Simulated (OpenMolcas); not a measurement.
# S: a chain of runs

We compute a series of 9 runs (ROHF/cc-pVTZ, CASSCF(6,4)/cc-pVTZ, CASPT2(6,4)/cc-pVTZ, CASPT2[IPEA 0](6,4)/cc-pVTZ, SC-NEVPT2(6,4)/cc-pVTZ, PC-NEVPT2(6,4)/cc-pVTZ, MC-PDFT[tPBE](6,4)/cc-pVTZ, MC-PDFT[ftPBE](6,4)/cc-pVTZ, and more) of S. 

The results are computed with OpenMolcas 26.06.

## 1. The energy at ROHF/cc-pVTZ (run 1)

Contents of step1.input:

```
* S Hartree-Fock

&GATEWAY
  BASLIB=$CurrDir
  BASISSET
  S.cc-pVTZ....
  S1 0.000000 0.000000 0.000000 angstrom
  End of Basis

&SEWARD

&SCF
  UHF
  SPIN=3
  PRORBITALS=1 2

&RASSCF
  FILEORB=$Project.UnaOrb
  SPIN=3
  NACTEL=2 0 0
  INACTIVE=7
  RAS2=2
  OUTORBITALS=Canonical
  ORBLISTING=Nothing
```

The basis set cc-pVTZ is read from a file made from the Basis Set Exchange's data (not shown).

Started as:

```
$ export MOLCAS_MEM=1860
$ pymolcas step1.input > step1.log
```

Output:

```text
--- Start Module: gateway ---
[...]
--- Stop Module: gateway /rc=_RC_ALL_IS_WELL_ ---
[...]
      Basis functions           34
[...]
--- Start Module: scf ---
[...]
       Convergence after  20 Iterations
[...]
::    Total SCF energy                               -397.5092689278
[...]
      Total spin, S                                     1.0038484928
[...]
--- Stop Module: scf /rc=_RC_ALL_IS_WELL_ ---
--- Start Module: rasscf ---
[...]
      Number of active orbitals                  2
[...]
      Spin quantum number                      1.0
[...]
      Active orbitals                            2
[...]
      Number of CSFs                             1
[...]
      Number of root(s) required                 1
[...]
      Convergence after  7 iterations
[...]
      printout of CI-coefficients larger than  0.05 for root  1
      energy=    -397.503612
      conf/sym  11     Coeff  Weight
             1  uu   1.00000 1.00000
      Natural orbitals and occupation numbers for root  1
      sym 1:   1.000000   1.000000
      ************************************************************************************************************************
      *                                                    Final results                                                     *
[...]
::    RASSCF root number  1 Total energy:   -397.50361236
[...]
      Total electronic charge=   16.000000
      Total            charge=   -0.000000
[...]
      Dipole Moment (debye):
      Origin of the operator (angstrom)=    0.0000    0.0000    0.0000
                   X= -2.6694E-12               Y=  1.1529E-11               Z= -8.0210E-13           Total=  1.1861E-11
      Quadrupole Moment (debye*angstrom):
[...]
--- Stop Module: rasscf /rc=_RC_ALL_IS_WELL_ ---
[...]
```

Wall time 1.9 s (1 thread of Intel Xeon 6975P-C (Granite Rapids), shared host); peak memory 0.37 GiB.

## 2. The S atom: a single-point energy at CASSCF(6,4)/cc-pVTZ (run 2)

Contents of step2.inp:

```
* S CASSCF

&GATEWAY
  BasLib = $CurrDir
  BasisSet
  S.cc-pVTZ....
  S1 0.000000 0.000000 0.000000 angstrom
  End of Basis

&SEWARD

&RASSCF
  FileOrb = $CurrDir/step1.RasOrb
  Spin = 3
  Nactel = 6 0 0
  Inactive = 5
  Ras2 = 4
  OrbListing = Nothing
```

The basis set cc-pVTZ is read from a file made from the Basis Set Exchange's data (not shown).

Started as:

```
$ export MOLCAS_MEM=1860
$ pymolcas step2.inp > step2.log
```

Output:

```text
--- Start Module: gateway ---
[...]
--- Stop Module: gateway /rc=_RC_ALL_IS_WELL_ ---
--- Start Module: seward ---
[...]
      Basis functions           34
--- Stop Module: seward /rc=_RC_ALL_IS_WELL_ ---
--- Start Module: rasscf ---
[...]
      Number of active orbitals                  4
[...]
      Spin quantum number                      1.0
[...]
      Active orbitals                            4
[...]
      Number of CSFs                             6
[...]
      Number of root(s) required                 1
[...]
 ###    WARNING: Problems in orbital optimization.                           ###
 ###############################################################################
  Warning: In symmetry  1, orbital p=   6 has diagonal density matrix element D(p,p) close to two. (2 - D(p,p))=  8.881784E-16
[...]
 ###    WARNING: Problems in orbital optimization.                           ###
 ###############################################################################
  Warning: In symmetry  1, orbital p=   6 has diagonal density matrix element D(p,p) close to two. (2 - D(p,p))=  0.000000E+00
[...]
 ###    WARNING: Problems in orbital optimization.                           ###
 ###############################################################################
  Warning: In symmetry  1, orbital p=   6 has diagonal density matrix element D(p,p) close to two. (2 - D(p,p))=  4.440892E-16
[...]
      Convergence after  4 iterations
[...]
      printout of CI-coefficients larger than  0.05 for root  1
      energy=    -397.503612
      conf/sym  1111     Coeff  Weight
             1  22uu   1.00000 1.00000
      Natural orbitals and occupation numbers for root  1
      sym 1:   2.000000   2.000000   1.000000   1.000000
      ************************************************************************************************************************
      *                                                    Final results                                                     *
[...]
::    RASSCF root number  1 Total energy:   -397.50361236
[...]
      Total electronic charge=   16.000000
      Total            charge=   -0.000000
[...]
      Dipole Moment (debye):
      Origin of the operator (angstrom)=    0.0000    0.0000    0.0000
                   X=  5.0429E-13               Y=  1.5158E-12               Z= -2.3491E-12           Total=  2.8408E-12
      Quadrupole Moment (debye*angstrom):
[...]
--- Stop Module: rasscf /rc=_RC_ALL_IS_WELL_ ---
[...]
```

Wall time 1.5 s (1 thread of Intel Xeon 6975P-C (Granite Rapids), shared host); peak memory 0.37 GiB.

Runs 3 to 7 aren't shown in full; the table further down has their settings and results.

## 3. The S atom: the energy at MC-PDFT[ftPBE](6,4)/cc-pVTZ (run 8)

Contents of step8.inp:

```
* S MC-PDFT

&gateway
  baslib=$CurrDir
  basisset
  S.cc-pVTZ....
  S1 0.000000 0.000000 0.000000 angstrom
  End of Basis

&seward

&rasscf
  fileorb=$CurrDir/step2.RasOrb
  spin=3
  nactel=6 0 0
  inactive=5
  ras2=4
  orblisting=Nothing

&mcpdft
  ksdft=FT:PBE
```

The basis set cc-pVTZ is read from a file made from the Basis Set Exchange's data (not shown).

Run the same way, it converges to -398.01299 Eh (log not shown).

## 4. The S atom: a single-point energy at MRCI(6,4)/cc-pVTZ (run 9)

Contents of step9.input:

```
* S MRCI

&GATEWAY
  BasLib
  $CurrDir
  BasisSet
  S.cc-pVTZ....
  S1 0.000000 0.000000 0.000000 angstrom
  End of Basis

&SEWARD

&RASSCF
  FileOrb
  $CurrDir/step2.RasOrb
  Spin
  3
  Nactel
  6 0 0
  Inactive
  5
  Ras2
  4
  OrbListing
  Nothing

&MOTRA
  LumOrb
  Frozen
  5

&GUGA
  Electrons
  6
  Spin
  3
  Inactive
  0
  Active
  4
  CIAll
  1

&MRCI
  SDCI
```

The basis set cc-pVTZ is read from a file made from the Basis Set Exchange's data (not shown).

Run the same way, it converges to -397.64600 Eh (log not shown).

## 5. All runs side by side

```csv
run,level,active rule,inactive,energy (Eh),dipole moment (D) of the reference,wall time
1,ROHF/cc-pVTZ,–,–,-397.503612,0.00,1.9 s
2,"CASSCF(6,4)/cc-pVTZ",full valence,5,-397.503612,0.00,1.5 s
3,"CASPT2(6,4)/cc-pVTZ",full valence,5,-397.628258,0.00,1.4 s
4,"CASPT2[IPEA 0](6,4)/cc-pVTZ",full valence,5,-397.637431,0.00,1.4 s
5,"SC-NEVPT2(6,4)/cc-pVTZ",full valence,5,-397.617929,0.00,1.5 s
6,"PC-NEVPT2(6,4)/cc-pVTZ",full valence,5,-397.618444,0.00,1.3 s
7,"MC-PDFT[tPBE](6,4)/cc-pVTZ",full valence,5,-397.931134,0.00,1.4 s
8,"MC-PDFT[ftPBE](6,4)/cc-pVTZ",full valence,5,-398.012994,0.00,1.4 s
9,"MRCI(6,4)/cc-pVTZ",full valence,5,-397.646005,0.00,1.4 s
```

## 6. Summary of results

| quantity | value |
| --- | --- |
| S atom, run 9: total energy | -397.64600 Eh |
| S atom, run 9: dipole moment (CASSCF density) | 0.00 D |

What this shows: Below the ROHF energy at the same shape and in the same basis (cc-pVTZ): CASSCF(6,4) +0.0 mEh; CASPT2(6,4) -124.6 mEh; CASPT2[IPEA 0](6,4) -133.8 mEh; SC-NEVPT2(6,4) -114.3 mEh; PC-NEVPT2(6,4) -114.8 mEh; MRCI(6,4) -142.4 mEh. Active-space methods hold only the correlation inside their space unless a perturbation or CI step follows. All runs together took 13 s, the longest 1.9 s.
